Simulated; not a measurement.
**C2H6BCl: atomisation energy from a Python script**

How much energy holds C2H6BCl together? Wanted for C2H6BCl: an atomisation energy.

All numbers are computed with an electronic-structure code through its Python package. Level of theory: PBE/cc-pVTZ.

**1. The system**

Bond lengths: C1–C2 1.461 Å, C2–B3 1.579 Å, B3–Cl4 1.816 Å, C1–H5 1.149 Å, C1–H6 1.155 Å, C1–H7 1.138 Å, C2–H8 1.068 Å, C2–H9 1.157 Å, B3–H10 1.227 Å. Angles (14 of 15 angles, heavy atoms first): C1–C2–B3 109.9°, C2–B3–Cl4 124.7°, C1–C2–H8 111.4°, C1–C2–H9 108.7°, B3–C2–H8 107.8°, B3–C2–H9 110.4°, C2–C1–H5 113.3°, C2–C1–H6 111.9°, C2–C1–H7 113.6°, C2–B3–H10 117.9°, Cl4–B3–H10 117.3°, H8–C2–H9 108.6°, H5–C1–H6 104.7°, H5–C1–H7 107.6°.

The script holds or builds the structure itself.

**2. The script**

Contents of c2h6bcl.py:

```python
"""Energy to split C2H6BCl into its atoms."""

from collections import Counter

import dft as az

BASIS_SET = "cc-pVTZ"
FUNCTIONAL = "PBE"


def single_point(molecule, charge=0, unpaired=0):
    calc = (
        molecule.calculation()
        .basis(gaussian=BASIS_SET)
        .functional(FUNCTIONAL)
        .accuracy("medium")
        .scf(lower_state_search="standard")
    )
    if charge:
        calc = calc.charge(charge)
    if unpaired:
        calc = calc.spin("collinear", total=unpaired)
    return calc.run().report["free_energy_ev"]

geometry_ang = [
    ("C", [-0.7772, 0.8157, 0.0137]),
    ("C", [-0.0528, -0.3265, 0.567]),
    ("B", [1.1232, -0.7386, -0.4025]),
    ("Cl", [0.899, -1.3809, -2.0863]),
    ("H", [-1.2746, 0.5926, -0.9974]),
    ("H", [-1.6437, 1.1492, 0.7003]),
    ("H", [-0.132, 1.7436, -0.1167]),
    ("H", [-0.6918, -1.1749, 0.6835]),
    ("H", [0.3643, -0.034, 1.6057]),
    ("H", [2.2688, -0.6975, 0.0356]),
]
c2h6bcl = az.Crystal.molecule()
for symbol, xyz in geometry_ang:
    c2h6bcl = c2h6bcl.atom(symbol, xyz)

# Hund ground states
unpaired = {"C": 2, "B": 1, "Cl": 1, "H": 1}
counts = Counter(site.symbol for site in c2h6bcl.cartesian_sites)
atom_energy = {s: single_point(az.Crystal.molecule().atom(s, (0, 0, 0)), 0, unpaired[s]) for s in counts}
whole = single_point(c2h6bcl, 0, 0)
for s, e in atom_energy.items():
    print(f"{s:2s} x{counts[s]}  {e:14.5f} eV")
print(f"C2H6BCl: {whole:.5f} eV")
split = sum(counts[s] * e for s, e in atom_energy.items()) - whole
print(f"atomisation energy (no zero-point term): {23.060548 * split:.1f} kcal/mol, {split / sum(counts.values()):.3f} eV an atom")
```

**3. The input behind the calls**

The engine receives this input (first run):

```yaml
crystal:
  periodic: [false, false, false]
  atoms:
    - { symbol: C, position_ang: [0.0, 0.0, 0.0] }
accuracy: medium
basis:
  gaussian:
    orbitals: cc-pVTZ
hamiltonian:
  xc: pbe
magnetization:
  spin_polarized: true
  initial_magnetization: 2.0
scf:
  lower_state_search: standard
```

**4. Launch**

Command:

```sh
$ python c2h6bcl.py
```

The log of the run:

```text
C  x2     -1028.45225 eV
B  x1      -669.66847 eV
Cl x1    -12516.29786 eV
H  x6       -13.59534 eV
C2H6BCl: -15363.51093 eV
atomisation energy (no zero-point term): 900.9 kcal/mol, 3.907 eV an atom
```

It took 6.4 s on 1 thread of Arm Neoverse V1, shared host; peak memory 0.29 GiB.

**5. Inputs of later runs**

The engine's inputs for some of the other runs:

Run 3, against run 1:

```diff
@@ -4 +4 @@
-    - { symbol: C, position_ang: [0.0, 0.0, 0.0] }
+    - { symbol: Cl, position_ang: [0.0, 0.0, 0.0] }
@@ -13 +13 @@
-  initial_magnetization: 2.0
+  initial_magnetization: 1.0
```

Run 4, against run 1:

```diff
@@ -4 +4 @@
-    - { symbol: C, position_ang: [0.0, 0.0, 0.0] }
+    - { symbol: H, position_ang: [0.0, 0.0, 0.0] }
@@ -13 +13 @@
-  initial_magnetization: 2.0
+  initial_magnetization: 1.0
```

Run 5, against run 1:

```diff
@@ -4 +4,10 @@
-    - { symbol: C, position_ang: [0.0, 0.0, 0.0] }
+    - { symbol: C, position_ang: [-0.7772, 0.8157, 0.0137] }
+    - { symbol: C, position_ang: [-0.0528, -0.3265, 0.567] }
+    - { symbol: B, position_ang: [1.1232, -0.7386, -0.4025] }
+    - { symbol: Cl, position_ang: [0.899, -1.3809, -2.0863] }
+    - { symbol: H, position_ang: [-1.2746, 0.5926, -0.9974] }
+    - { symbol: H, position_ang: [-1.6437, 1.1492, 0.7003] }
+    - { symbol: H, position_ang: [-0.132, 1.7436, -0.1167] }
+    - { symbol: H, position_ang: [-0.6918, -1.1749, 0.6835] }
+    - { symbol: H, position_ang: [0.3643, -0.034, 1.6057] }
+    - { symbol: H, position_ang: [2.2688, -0.6975, 0.0356] }
@@ -11,3 +19,0 @@
-magnetization:
-  spin_polarized: true
-  initial_magnetization: 2.0
```

**6. The runs side by side**

From the records of these 5 runs:

| run | system | unpaired or total moment | energy (eV) | <S²> | SCF cycles | CPU time (s) |
| --- | --- | --- | --- | --- | --- | --- |
| 1 | C | 2 | -1028.4522 | 2.00 | 27 | 0.28 |
| 2 | B | 1 | -669.6685 | 0.75 | 31 | 0.31 |
| 3 | Cl | 1 | -12516.2979 | 0.75 | 31 | 0.53 |
| 4 | H | 1 | -13.5953 | 0.75 | 8 | 0.05 |
| 5 | C2H6BCl | not set | -15363.5109 | 0.00 | 19 | 4.7 |

Totals carry meaning only in balanced differences at one level of theory.

**7. Results**

| quantity | value |
| --- | --- |
| atomisation energy, no zero point | 900.9 kcal/mol |
| runs compared | 5 |

What this shows: Zero-point motion and spin-orbit terms of the atoms are left out, and both would lower it. 900.9 kcal/mol from the electronic energies, without the zero-point term. Reading the output:
- The geometry is a force-field or estimated start, not a minimum of this method, and the basis set is short of its limit. All parts are taken at fixed geometry, without zero-point energy.
- For Al to Cl the sets with a tight d function, cc-pV(X+d)Z, are usual.
